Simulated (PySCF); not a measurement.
**B2PH5F− (SMILES BP[BH2-]F): r2SCAN/cc-pVDZ (density fitting)**

Aim: the vertical ionisation energy of B2PH5F− at r2SCAN/cc-pVDZ (density fitting), from 2 runs. 

Program for the calculation: PySCF 2.14.0.

2 further runs of the same task are left out: 2 set aside as unsound or not needed.

### Step 1. The system as given

B2PH5F− has 9 atoms, charge -1, and is taken as a singlet. SMILES: `BP[BH2-]F`. The coordinates come from a GFN2-xTB relaxation. This is one conformer, not always the lowest.

Bond lengths: B1–P2 1.809 Å, P2–B3 2.041 Å, B3–F4 1.405 Å, B1–H5 1.181 Å, B1–H6 1.181 Å, P2–H7 1.386 Å, B3–H8 1.204 Å, B3–H9 1.207 Å. Some angles: B1–P2–B3 107.6°, P2–B3–F4 109.6°, B1–P2–H7 101.5°, B3–P2–H7 104.4°, P2–B1–H5 122.3°, P2–B1–H6 119.0°, P2–B3–H8 105.6°, P2–B3–H9 106.8°, F4–B3–H8 110.5°, F4–B3–H9 109.7°.

### Step 2. A single-point energy at r2SCAN/cc-pVDZ (density fitting)

Contents of start.xyz:

```xyz
9
B2FH5P
B     -0.169690     1.612660    -0.545980
P      0.923330     0.350180     0.150510
B     -0.083310    -1.424890     0.118010
F      0.719370    -2.433460     0.678060
H     -0.440190     2.603570     0.036160
H     -0.519680     1.510580    -1.669710
H      0.944830     0.710150     1.488410
H     -0.298450    -1.653510    -1.043900
H     -1.076200    -1.275280     0.788440
```

Contents of calc.py:

```python
from pyscf import gto, dft
from pyscf import df

molecule = gto.M(
    atom='start.xyz',
    charge=-1,
    spin=0,
    verbose=3,
    max_memory=1860,
    basis='cc-pvdz',
)

myscf = dft.RKS(molecule, xc='r2scan')
myscf = myscf.density_fit(auxbasis=df.aug_etb(molecule, beta=2.0))
myscf.grids.level = 4
myscf.conv_tol = 1e-10
myscf.kernel()
if not myscf.converged:
    myscf = myscf.newton().run(myscf.mo_coeff, myscf.mo_occ)

e_final = myscf.e_tot
print('E = %.10f Eh' % e_final)
```

Started as:

```console
$ OMP_NUM_THREADS=1 python calc.py
```

What it wrote:

```text
converged SCF energy = -493.869502739811
E = -493.8695027398 Eh
```

Run time: 31 s. Hardware: 1 thread of Arm Neoverse V1, shared host; peak memory 0.39 GiB.

### Step 3. Doublet neutral B2PH5F, same level

Contents of job.py:

```python
from pyscf import gto, dft
from pyscf import df

system = gto.M(
    atom='''
B     -0.320668     3.047486    -1.031753
P      1.744841     0.661744     0.284423
B     -0.157433    -2.692652     0.223007
F      1.359412    -4.598573     1.281348
H     -0.831839     4.920034     0.068332
H     -0.982053     2.854582    -3.155295
H      1.785470     1.341989     2.812687
H     -0.563989    -3.124681    -1.972685
H     -2.033723    -2.409930     1.489936
''',
    max_memory=1860,
    unit='bohr',
    basis='cc-pvdz',
    charge=0,
    spin=1,
    verbose=3,
)

calc0 = dft.UKS(system, xc='r2scan')
calc0 = calc0.density_fit(auxbasis=df.aug_etb(system, beta=2.0))
calc0.conv_tol = 1e-10
calc0.grids.level = 4
calc0.kernel()
if not calc0.converged:
    calc0 = calc0.newton().run(calc0.mo_coeff, calc0.mo_occ)

e_tot = calc0.e_tot
print('E(%s) = %.9f' % ('R2SCAN', e_tot))
```

Started as:

```console
$ OMP_NUM_THREADS=1 python job.py
```

What it wrote:

```text
WARN: HOMO -0.281711142557186 >= LUMO -0.281711142557185

converged SCF energy = -493.740852376595  <S^2> = 0.75690927  2S+1 = 2.0068974
E(R2SCAN) = -493.740852377
```

Run time: 69 s. Hardware: 1 thread of Arm Neoverse V1, shared host; peak memory 0.48 GiB.

### Step 4. Results

At r2SCAN/cc-pVDZ (density fitting):

| quantity | value |
| --- | --- |
| singlet B2PH5F−: total energy | -493.86950 Eh |
| singlet B2PH5F−: HOMO energy | -0.71 eV |
| singlet B2PH5F−: LUMO energy | 2.86 eV |
| singlet B2PH5F−: HOMO–LUMO gap (to an unbound level, set by the basis) | 3.57 eV |
| doublet neutral B2PH5F: total energy | -493.74085 Eh |
| doublet neutral B2PH5F: dipole moment | 3.09 D |
| doublet neutral B2PH5F: HOMO energy (highest over α and β) | -6.93 eV |
| doublet neutral B2PH5F: LUMO energy (lowest over α and β) | -6.22 eV |
| doublet neutral B2PH5F: ⟨S²⟩ | 0.757 |
| vertical detachment energy (to the doublet neutral) | 3.501 eV |

**Reading.** Removing an electron at fixed nuclei costs 3.50 eV (338 kJ/mol). −ε(HOMO) before ionisation, 0.71 eV, is 2.79 eV below this ionisation energy. Mulliken charges (doublet neutral B2PH5F) run from -0.19 on F4 to +0.12 on P2.
